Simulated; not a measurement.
# Ti3W2C5: properties of a relaxed candidate, part 3 of 3

This session takes a relaxed cell of Ti3W2C5 and sets out to see whether it has a gap, which orbitals make up the states near it and how charge is shared, tighten the relaxation and test it by its phonons.

DFT PBE, scalar-relativistic, plane waves, PAW. The steps go on from the part before.

### Step 5. Zone-centre modes

input.yaml

```yaml
crystal:
  lattice:
    - [-1.538203202, 1.538203202, 10.8125060483]
    - [1.538203202, -1.538203202, 10.8125060483]
    - [1.538203202, 1.538203202, -10.8125060483]
  atoms:
    - { symbol: Ti, position: [0.7987116784, 0.7987116784, 0.0] }
    - { symbol: Ti, position: [0.0, 0.0, 0.0] }
    - { symbol: Ti, position: [0.2012883216, 0.2012883216, 0.0] }
    - { symbol: W, position: [0.4000636286, 0.4000636286, 0.0] }
    - { symbol: W, position: [0.5999363714, 0.5999363714, 0.0] }
    - { symbol: C, position: [0.8997603418, 0.8997603418, 0.0] }
    - { symbol: C, position: [0.5, 0.5, 0.0] }
    - { symbol: C, position: [0.1002396582, 0.1002396582, 0.0] }
    - { symbol: C, position: [0.6996834087, 0.6996834087, 0.0] }
    - { symbol: C, position: [0.3003165913, 0.3003165913, 0.0] }
basis:
  ecutwfc: 420
kpoints:
  mp_grid: { grid: [18, 18, 18] }
hamiltonian:
  xc: pbe
scf:
  occupations: { method: fermi_dirac, width: 0.15 }
output:
  eigenvalues: true
phonons:
  method: dfpt
  eigenvectors: true
```

The run is started by

```sh
> dft run input.yaml --threads 4 --pin off --max-ram 8192MiB --backend cpu --events-out ev --progress --plain --runs-dir out
```

Log:

```text
Warning: RAYON_NUM_THREADS=4 ignored (pool sized by the plan → 4); use --threads N
band count auto-derived: 54 (N_el = 84.0; filled up to band 42; 52 by the electrons, moments and atoms)
zone centre: on kpoints.mp_grid the ground state, and the responses unless they are solved on pairs of k-points, stand on 865 of the mesh's 5832 k-points, reduced under 4 symmetry operations, with k and −k counted as one. Each operation leaves every solved displacement unchanged or reverses it
Engine: dft, aarch64-unknown-linux-gnu
Pseudopotentials: kind: paw
Pseudopotential: Ti, paw, valence charge 12, recommended cutoff 420 eV (normal), Ti.paw
Pseudopotential: W, paw, valence charge 14, recommended cutoff 420 eV (normal), W.paw
Pseudopotential: C, paw, valence charge 4, recommended cutoff 420 eV (normal), C.paw
Functional definition: PBE
  parameter kappa = 0.804
  parameter beta = 0.06672455060314922
  exchange = pbe_x(kappa = kappa, mu = beta*pi^2/3)
  correlation = pbe_c(beta = beta)
Crystal: 10 atoms, lattice volume = 102.333 Å³
Basis set: ecut = 420 eV, 2017 PW (Γ), exchange–correlation on 150×150×150 points (8 copies of the dense FFT grid, shifted against one another)
Bands: 54, of which v1, the nominal top of the filled ones, is band 42 counted from 1 (41 counted from 0)
Symmetry: 16 space group operations
k-points: 865 of 5832 (irreducible under 4 space group operations, time reversal used)
Non-local potential: Ti, projectors of the file, l = 0: 3, l = 1: 2, l = 2: 3, l = 3: 1
Non-local potential: W, projectors of the file, l = 0: 3, l = 1: 2, l = 2: 2, l = 3: 1
Non-local potential: C, projectors of the file, l = 0: 2, l = 1: 2, l = 2: 1
PAW form: soft (Blöchl's): semilocal exchange-correlation on the pseudo side does not see the compensation charge
PAW one-centre angular grid: Ti, 590 points (default); XC on 64 Gauss nodes
PAW one-centre angular grid: W, 590 points (default); XC on 64 Gauss nodes
PAW one-centre angular grid: C, 110 points (default); XC on 64 Gauss nodes
Initial density: superposition of atomic densities (neutral atoms: chi_scale 0, normalization atom), corrected by the library's trained network
Initial wavefunctions: pseudopotential atomic-orbital guess
Functional: x = pbe(κ = 0.804, μ = 0.2195149727645171), c = pbe(β = 0.06672455060314922)
SCF iter   1: F=—  HF=-29528.553429 eV  |F-HF|=—  |Δ(HF+E_count)|=         —  Δρ=5.92e-3  dr2=1.15e-1  ethr=1.77e-3  ⟨swp⟩=4.3  Hψ=173913  notcnv=0
preconditioner: auto → Kerker (q_TF=auto, 2.640 Å⁻¹)  [metal: Δε(μ)=0.003 eV  Ē_g=7.590 eV  σ=0.150 eV  W_gap=0.01  n_scr=32 (ndim 8)  ℏωp=24.3 eV  f_vac=0.000  D(μ)=3.57/eV (n_scr^D=32)]
SCF iter   2: F=—  HF=-29528.546990 eV  |F-HF|=—  |Δ(HF+E_count)|=   6.44e-3  Δρ=3.12e-3  dr2=4.10e-2  ethr=1.37e-4  ⟨swp⟩=1.0  Hψ=54495  notcnv=0
SCF iter   3: F=—  HF=-29528.544283 eV  |F-HF|=—  |Δ(HF+E_count)|=   2.71e-3  Δρ=4.37e-4  dr2=1.67e-3  ethr=4.88e-5  ⟨swp⟩=1.2  Hψ=47567  notcnv=0
SCF iter   4: F=—  HF=-29528.544171 eV  |F-HF|=—  |Δ(HF+E_count)|=   1.13e-4  Δρ=1.95e-4  dr2=1.23e-4  ethr=1.99e-6  ⟨swp⟩=1.9  Hψ=50451  notcnv=0
SCF iter   5: F=—  HF=-29528.544159 eV  |F-HF|=—  |Δ(HF+E_count)|=   1.16e-5  Δρ=6.04e-5  dr2=1.32e-5  ethr=1.46e-7  ⟨swp⟩=2.0  Hψ=57905  notcnv=0
SCF iter   6: F=—  HF=-29528.544156 eV  |F-HF|=—  |Δ(HF+E_count)|=   3.12e-6  Δρ=1.57e-5  dr2=9.25e-7  ethr=1.57e-8  ⟨swp⟩=2.4  Hψ=62456  notcnv=0
SCF iter   7: F=—  HF=-29528.544045 eV  |F-HF|=—  |Δ(HF+E_count)|=   1.11e-4  Δρ=3.81e-6  dr2=3.39e-8  ethr=1.10e-9  ⟨swp⟩=1.7  Hψ=52620  notcnv=0
SCF iter   8: F=—  HF=-29528.544045 eV  |F-HF|=—  |Δ(HF+E_count)|=   3.24e-9  Δρ=1.01e-6  dr2=1.31e-9  ethr=4.04e-11  ⟨swp⟩=2.0  Hψ=60411  notcnv=0
SCF iter   9: F=—  HF=-29528.544045 eV  |F-HF|=—  |Δ(HF+E_count)|=  1.35e-10  Δρ=2.37e-7  dr2=1.38e-10  ethr=1.56e-12  ⟨swp⟩=2.0  Hψ=73828  notcnv=0
SCF iter  10: F=-29528.544045 eV  HF=-29528.544045 eV  |F-HF|=3.64e-12  |Δ(HF+E_count)|=  3.64e-12  Δρ=4.56e-8  dr2=2.31e-12  ethr=1.00e-12  ⟨swp⟩=6.1  Hψ=206824  notcnv=0
the search or the solves at the SCF's close seem to have found levels that the self-consistency loop had missed (the run counts 5). By its estimate they hold 6.19e-12 electrons. The energies and the density leave them out; if the run goes on with those levels, later outputs use occupations computed again with them
SCF 1 converged in 10 iterations: F = -29528.544045 eV  dr2 = 2.31e-12
DFPT response loops at Γ: preconditioner auto → Kerker (q_TF=auto, 2.640 Å⁻¹) (partly filled bands, converged f_vac=0.000); β = 1.00, the filter's whole step (`scf.mixing.beta` (0.50) is not read by the response loops under this deck's `scf.mixing.preconditioner`; to damp them name `kerker` or `kerker_dos`, under which they read `scf.mixing.beta`, and type it under 1.00, their step now; both keys bind the ground state too); Broyden in place of MSR1
the response loops of the zone centre start from zero, take more passes and end by a threshold: the memory limit or budget leaves too little room for the subspace of the ground state's own states beside the solves, or none could be made (phonons.method)
```

Wall time 48 min (4 threads of Arm Neoverse V1, shared host).

Time ran out before the run ended; nothing from it is used below.

### Step 6. Summary of results

This closing draws on all 3 parts.

| quantity | value |
| --- | --- |
| gap | none (metal) |
| states at the Fermi level | 3.56 per eV per cell |
| Bader charges | Ti +1.66 to +1.68, W +1.71, C -1.71 to -1.67 e |

What this shows: It comes out metallic. Of the projected weight within 0.25 eV of the Fermi level, the largest part is Ti 3d (39 %) and W 5d (37 %). Bader charges go up to 1.7 e. These runs have no spin-orbit coupling; with W it would split and shift bands.
